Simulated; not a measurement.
**B4Sb3P: the band gap up the ladder of functionals**

An exercise on one series of results from a longer session: the logs are not shown, and one member is left open.

The runs shown are made with an electronic-structure code. PAW datasets, plane waves. All values are calculated for a non-magnetic cell, which may be hypothetical.

## The system as given

The cell was relaxed beforehand with r2SCAN.

Space group Cm (No. 8), monoclinic; conventional cell a = 11.875 Å, b = 3.587 Å, c = 6.226 Å, β = 99.9°, 16.32 Å³ an atom. Around P lie 4 B at 1.96–2.10 Å; around Sb lie 4 B at 2.24–2.35 Å; around Sb lie 4 B at 2.21–2.28 Å; around B lie 2 P at 2.10 Å and 2 Sb at 2.28–2.35 Å.

As a file:

```cif
data_structure
_symmetry_space_group_name_H-M 'Cm'
_symmetry_Int_Tables_number 8
_cell_length_a 11.8747
_cell_length_b 3.5865
_cell_length_c 6.2256
_cell_angle_alpha 90.000
_cell_angle_beta 99.895
_cell_angle_gamma 90.000
_cell_volume 261.20
loop_
_atom_site_label
_atom_site_type_symbol
_atom_site_symmetry_multiplicity
_atom_site_Wyckoff_symbol
_atom_site_fract_x
_atom_site_fract_y
_atom_site_fract_z
_atom_site_occupancy
P1 P 2 a 0.49863 0.50000 0.99569 1
Sb1 Sb 2 a 0.49877 0.00000 0.50244 1
Sb2 Sb 2 a 0.25373 0.00000 0.75911 1
Sb3 Sb 2 a 0.24820 0.50000 0.24085 1
B1 B 2 a 0.05347 0.50000 0.15752 1
B2 B 2 a 0.05888 0.00000 0.71581 1
B3 B 2 a 0.33097 0.50000 0.94238 1
B4 B 2 a 0.30735 0.00000 0.43620 1
```

The first run:

Input file input.yaml:

```yaml
crystal:
  lattice:
    - [5.9373574607, -1.79325783, 0.0046976996]
    - [5.9373574607, 1.79325783, 0.0046976996]
    - [-1.074689578, 0.0, 6.1321517917]
  atoms:
    - { symbol: P, position: [0.0013675278, 0.0013675278, 0.0043090712] }
    - { symbol: Sb, position: [0.5012271846, 0.5012271846, 0.497558161] }
    - { symbol: Sb, position: [0.7462745072, 0.7462745072, 0.240891604] }
    - { symbol: Sb, position: [0.2518001624, 0.2518001624, 0.7591526591] }
    - { symbol: B, position: [0.4465268632, 0.4465268632, 0.8424789115] }
    - { symbol: B, position: [0.9411179116, 0.9411179116, 0.2841909034] }
    - { symbol: B, position: [0.1690345884, 0.1690345884, 0.0576168404] }
    - { symbol: B, position: [0.6926512548, 0.6926512548, 0.5638018494] }
kpoints:
  mp_grid: { grid: [8, 8, 4] }
  band_path:
    path:
      - [[0.0, 0.0, 0.0], [-0.273499409274, 0.273499409274, -1.28940039297e-19]]
      - [[0.273499409274, 0.726500590726, 9.013620350586e-17], [0.5, 0.5, 9.013620350586e-17], [0.0, 0.0, 0.0], [0.5, 0.5, -0.5], [0.2657968690808, 0.7342031309192, -0.5]]
      - [[-0.2657968690808, 0.2657968690808, -0.5], [-2.585847617144e-20, -2.585847617144e-20, -0.5], [0.0, 0.0, 0.0]]
      - [[-4.738127892079e-17, 0.5, -0.5], [0.0, 0.0, 0.0], [-2.474969270681e-17, 0.5, 4.506810175293e-17]]
    npoints: 10
hamiltonian:
  xc: pbe
scf:
  occupations: { method: fermi_dirac, width: 0.02 }
  n_extra_bands: 6
output:
  forces: true
  stress: true
  eigenvalues: true
```

Run with:

```bash
$ dft run input.yaml --threads 4 --pin off --max-ram 6451MiB --backend cpu --events-out ev --progress --plain --runs-dir out
```

Steps of the session up to this table: PBE band path; Single point with r2SCAN; HSE06 at the same geometry; Single point with PBE+SOC; PBE0.

One table of the session follows, with a row left open; its other results are not shown here.

| level | gap (eV) |
| --- | --- |
| PBE | 0.57 |
| r2SCAN | 0.67 |
| HSE06 | 1.12 |
| PBE+SOC | ? |
| PBE0 | 1.79 |

Estimate the missing values for PBE+SOC.

As computed: gap (eV): 0.52. In the column «gap (eV)» it is the lowest.

Meshes: PBE 8×8×4, r2SCAN 8×8×4, HSE06 4×4×2, PBE+SOC 8×8×4, PBE0 4×4×2

PBE reaches 51 % of the HSE06 value, and r2SCAN 60 %. PBE0 lies 0.67 eV above HSE06, which differs from it by screening the long-range exchange.

Caveats from the session: Warnings in the runs' records: stress scf threshold loose, stress exchange threshold loose.

Cost: 5 timed runs behind this (inputs of 8 atoms) needed 9.2 to 83 s of wall time each (median 55 s), on 4 threads of Intel Xeon Platinum 8488C (Sapphire Rapids). For example: PBE band structure, 9.2 s; r2SCAN single point, 17 s; PBE0 single point, 82 s; HSE06 single point, 83 s. This isn't a like-for-like benchmark. The hosts were shared, so the times are rough. The program was a development build.
